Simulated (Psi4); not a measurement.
# AlBrCl (SMILES [Cl][Al][Br]), run twice

Aim: a single-point energy of AlBrCl at UTPSSh-D3(BJ)/6-311G (ddCOSMO ethanol).

The results are computed with Psi4 1.11.

1 further run of the same task is left out (set aside as unsound or not needed).

**1. The structure to begin with**

AlBrCl: 3 atoms, total charge 0, spin state doublet. As SMILES, `[Cl][Al][Br]`. Geometry: relaxed at PBE0-D4/def2-TZVP.

Bond lengths: Cl1–Al2 2.102 Å, Al2–Br3 2.266 Å. Angles: Cl1–Al2–Br3 118.9°.

**2. Try one**

Contents of albrcl.json:

```json
{
  "schema_name": "qcschema_input",
  "schema_version": 1,
  "molecule": {
    "schema_name": "qcschema_molecule",
    "schema_version": 2,
    "symbols": ["Cl", "Al", "Br"],
    "geometry": [0.4399, 1.7611, 0.4239, -0.6481, 0.1313, -0.3377, 0.1971, -1.9572, -0.0994],
    "molecular_charge": 0,
    "molecular_multiplicity": 2,
    "fix_symmetry": "c1"
  },
  "driver": "energy",
  "model": {
    "method": "tpssh-d3bj",
    "basis": "6-311G"
  },
  "keywords": {
    "reference": "uks",
    "scf_type": "direct",
    "maxiter": 60,
    "ddx": true,
    "ddx_model": "cosmo",
    "ddx_solvent": "ethanol",
    "ddx_radii_set": "uff"
  }
}
```

Command:

```bash
$ psi4 --qcschema albrcl.json -n 1 --memory 1600MB
```

stdout:

```text
[...]
  Running in c1 symmetry.
[...]
  Nuclear repulsion =  464.075271313425560
[...]
  Multiplicity = 2
[...]
  Nalpha       = 33
  Nbeta        = 32
[...]
    Number of basis functions: 81
[...]
   @DF-UKS iter   1: -3272.32895144250142    5.03850e+00   3.04829e-02 ADIIS/DIIS
[...]
   @UKS iter  11: -3273.03902969170304   -1.32331e-08   4.40866e-07 DIIS
[...]
   @S^2 Observed:                7.508003152E-01
[...]
    Orbital Energies [Eh]
    ---------------------
    Alpha Occupied:
       1A   -482.613369     2A   -101.440783     3A    -62.352639
       4A    -56.167006     5A    -56.144745     6A    -56.135801
       7A    -56.135501     8A     -9.529545     9A     -8.757458
      10A     -7.284105    11A     -7.241751    12A     -7.241735
      13A     -6.609943    14A     -6.545407    15A     -6.545316
      16A     -4.604315    17A     -3.222745    18A     -3.082517
      19A     -3.044036    20A     -2.695115    21A     -2.692984
      22A     -2.677295    23A     -2.652953    24A     -2.652635
      25A     -1.001412    26A     -0.808225    27A     -0.559691
      28A     -0.552012    29A     -0.398602    30A     -0.388846
      31A     -0.376569    32A     -0.225782    33A     -0.134597
[...]
  @UKS Final Energy: -3273.03902969170304
   => Energetics <=
    Nuclear Repulsion Energy =            464.0752713134255600
    One-Electron Energy =               -5463.3051383829470069
    Two-Electron Energy =                1852.1574845185305094
    DFT Exchange-Correlation Energy =    -125.9530932998760733
    Empirical Dispersion Energy =          -0.0043843965436977
    VV10 Nonlocal Energy =                  0.0000000000000000
    DD Solvation Energy =                 -0.0091694442920722
    Total Energy =                      -3273.0390296917030355
[...]
 Multipole Moments:
 ------------------------------------------------------------------------------------
     Multipole            Electronic (a.u.)      Nuclear  (a.u.)        Total (a.u.)
 ------------------------------------------------------------------------------------
 L = 1.  Multiply by 2.5417464519 to convert [e a0] to [Debye]
 Dipole X            :          0.5815285           -0.0710247            0.5105038
 Dipole Y            :         -4.4814650            4.3823598           -0.0991052
 Dipole Z            :         -0.0000000            0.0000000           -0.0000000
 Magnitude           :                                                    0.5200346
[...]
```

The result, in JSON:

```text
{
 "driver": "energy",
 "model": {
  "method": "tpssh-d3bj",
  "basis": "6-311G"
 },
 "success": true,
 "return_result": -3273.039029691703,
 "properties": {
  "calcinfo_nbasis": 81,
  "calcinfo_nmo": 81,
  "calcinfo_nalpha": 33,
  "calcinfo_nbeta": 32,
  "calcinfo_natom": 3,
  "nuclear_repulsion_energy": 464.0752713134255,
  "return_energy": -3273.039029691703,
  "scf_one_electron_energy": -5463.305138382947,
  "scf_two_electron_energy": 1852.1574845185305,
  "scf_xc_energy": -125.95309329987607,
  "scf_dispersion_correction_energy": -0.004384396543697687,
  "scf_dipole_moment": [0.5105037947537167, -0.09910522429158775, -3.591181042704228e-12],
  "scf_total_energy": -3273.039029691703,
  "scf_iterations": 11
 }
}
```

Run time: 11 s. Hardware: 1 thread of Intel Xeon Platinum 8559C (Emerald Rapids), shared host; peak memory 0.5 GiB.

**3. Reading the log**

The program ended normally, but the settings are unsound, so its numbers aren't properties of the molecule.

What is wrong: the coordinates are read in the wrong unit, so the molecule is scaled by the ratio of bohr to ångström. As the program read them, the closest atoms are 1.11 Å apart, against 2.10 Å in the sound input.

**4. The mended input**

albrcl.json: that of step 2 with these lines changed.

```diff
@@ -7,3 +7,3 @@
     "symbols": ["Cl", "Al", "Br"],
-    "geometry": [0.4399, 1.7611, 0.4239, -0.6481, 0.1313, -0.3377, 0.1971, -1.9572, -0.0994],
+    "geometry": [0.83129052, 3.32799668, 0.8010549, -1.2247315, 0.24812104, -0.63816051, 0.37246502, -3.69857197, -0.18783878],
     "molecular_charge": 0,
@@ -14,3 +14,3 @@
   "model": {
-    "method": "tpssh-d3bj",
+    "method": "tpssh-d3(bj)",
     "basis": "6-311G"
@@ -20,3 +20,2 @@
     "scf_type": "direct",
-    "maxiter": 60,
     "ddx": true,
```

Command:

```bash
$ psi4 --qcschema albrcl.json -n 1 --memory 1600MB
```

stdout:

```text
[...]
  Running in c1 symmetry.
[...]
  Nuclear repulsion =  245.578057802383796
[...]
  Multiplicity = 2
[...]
  Nalpha       = 33
  Nbeta        = 32
[...]
    Number of basis functions: 81
[...]
   @DF-UKS iter   1: -3276.19792563806732   -1.11387e+00   2.73574e-02 ADIIS/DIIS
[...]
   @UKS iter  11: -3276.71345917347844   -7.45649e-09   3.43096e-07 DIIS
[...]
   @S^2 Observed:                7.524673085E-01
[...]
    Orbital Energies [Eh]
    ---------------------
    Alpha Occupied:
       1A   -482.509048     2A   -101.400926     3A    -62.220906
       4A    -56.012568     5A    -56.010072     6A    -56.009836
       7A    -55.991455     8A     -9.391203     9A     -8.588570
      10A     -7.139356    11A     -7.132648    12A     -7.132127
      13A     -6.409695    14A     -6.401112    15A     -6.400290
      16A     -4.165877    17A     -2.710164    18A     -2.709022
      19A     -2.708778    20A     -2.526523    21A     -2.524132
      22A     -2.523499    23A     -2.516873    24A     -2.516834
      25A     -0.818952    26A     -0.763149    27A     -0.435817
      28A     -0.372217    29A     -0.339670    30A     -0.339085
      31A     -0.306632    32A     -0.303547    33A     -0.224128
[...]
  @UKS Final Energy: -3276.71345917347844
   => Energetics <=
    Nuclear Repulsion Energy =            245.5780578023837961
    One-Electron Energy =               -5044.8399365824934648
    Two-Electron Energy =                1647.2912279471759120
    DFT Exchange-Correlation Energy =    -124.7298824377700868
    Empirical Dispersion Energy =          -0.0039185935470305
    VV10 Nonlocal Energy =                  0.0000000000000000
    DD Solvation Energy =                 -0.0090073092276454
    Total Energy =                      -3276.7134591734784408
[...]
 Multipole Moments:
 ------------------------------------------------------------------------------------
     Multipole            Electronic (a.u.)      Nuclear  (a.u.)        Total (a.u.)
 ------------------------------------------------------------------------------------
 L = 1.  Multiply by 2.5417464519 to convert [e a0] to [Debye]
 Dipole X            :         -1.0137811           -0.1342172           -1.1479983
 Dipole Y            :         -8.2293406            8.2814598            0.0521192
 Dipole Z            :         -0.0000000           -0.0000000           -0.0000000
 Magnitude           :                                                    1.1491808
[...]
```

The result, in JSON:

```text
{
 "driver": "energy",
 "model": {
  "method": "tpssh-d3(bj)",
  "basis": "6-311G"
 },
 "success": true,
 "return_result": -3276.7134591734784,
 "properties": {
  "calcinfo_nbasis": 81,
  "calcinfo_nmo": 81,
  "calcinfo_nalpha": 33,
  "calcinfo_nbeta": 32,
  "calcinfo_natom": 3,
  "nuclear_repulsion_energy": 245.5780578023838,
  "return_energy": -3276.7134591734784,
  "scf_one_electron_energy": -5044.8399365824935,
  "scf_two_electron_energy": 1647.291227947176,
  "scf_xc_energy": -124.72988243777009,
  "scf_dispersion_correction_energy": -0.003918593547030487,
  "scf_dipole_moment": [-1.1479983054269738, 0.05211918537801452, -7.563016963634781e-12],
  "scf_total_energy": -3276.7134591734784,
  "scf_iterations": 11
 }
}
```

It took 11 s on 1 thread of Intel Xeon Platinum 8559C (Emerald Rapids), shared host; peak memory 0.46 GiB.

**5. Results**

At UTPSSh-D3(BJ)/6-311G (ddCOSMO ethanol):

| quantity | value |
| --- | --- |
| total energy | -3276.71346 Eh |
| dipole moment | 2.92 D |
| HOMO energy (highest over α and β) | -6.10 eV |
| LUMO energy (lowest over α and β) | -3.85 eV |
| dispersion energy | -10.29 kJ/mol |
| solvent term in the energy | -23.6 kJ/mol |
| ⟨S²⟩ | 0.752 |

The first attempt's energy was +99.986 eV off this one.
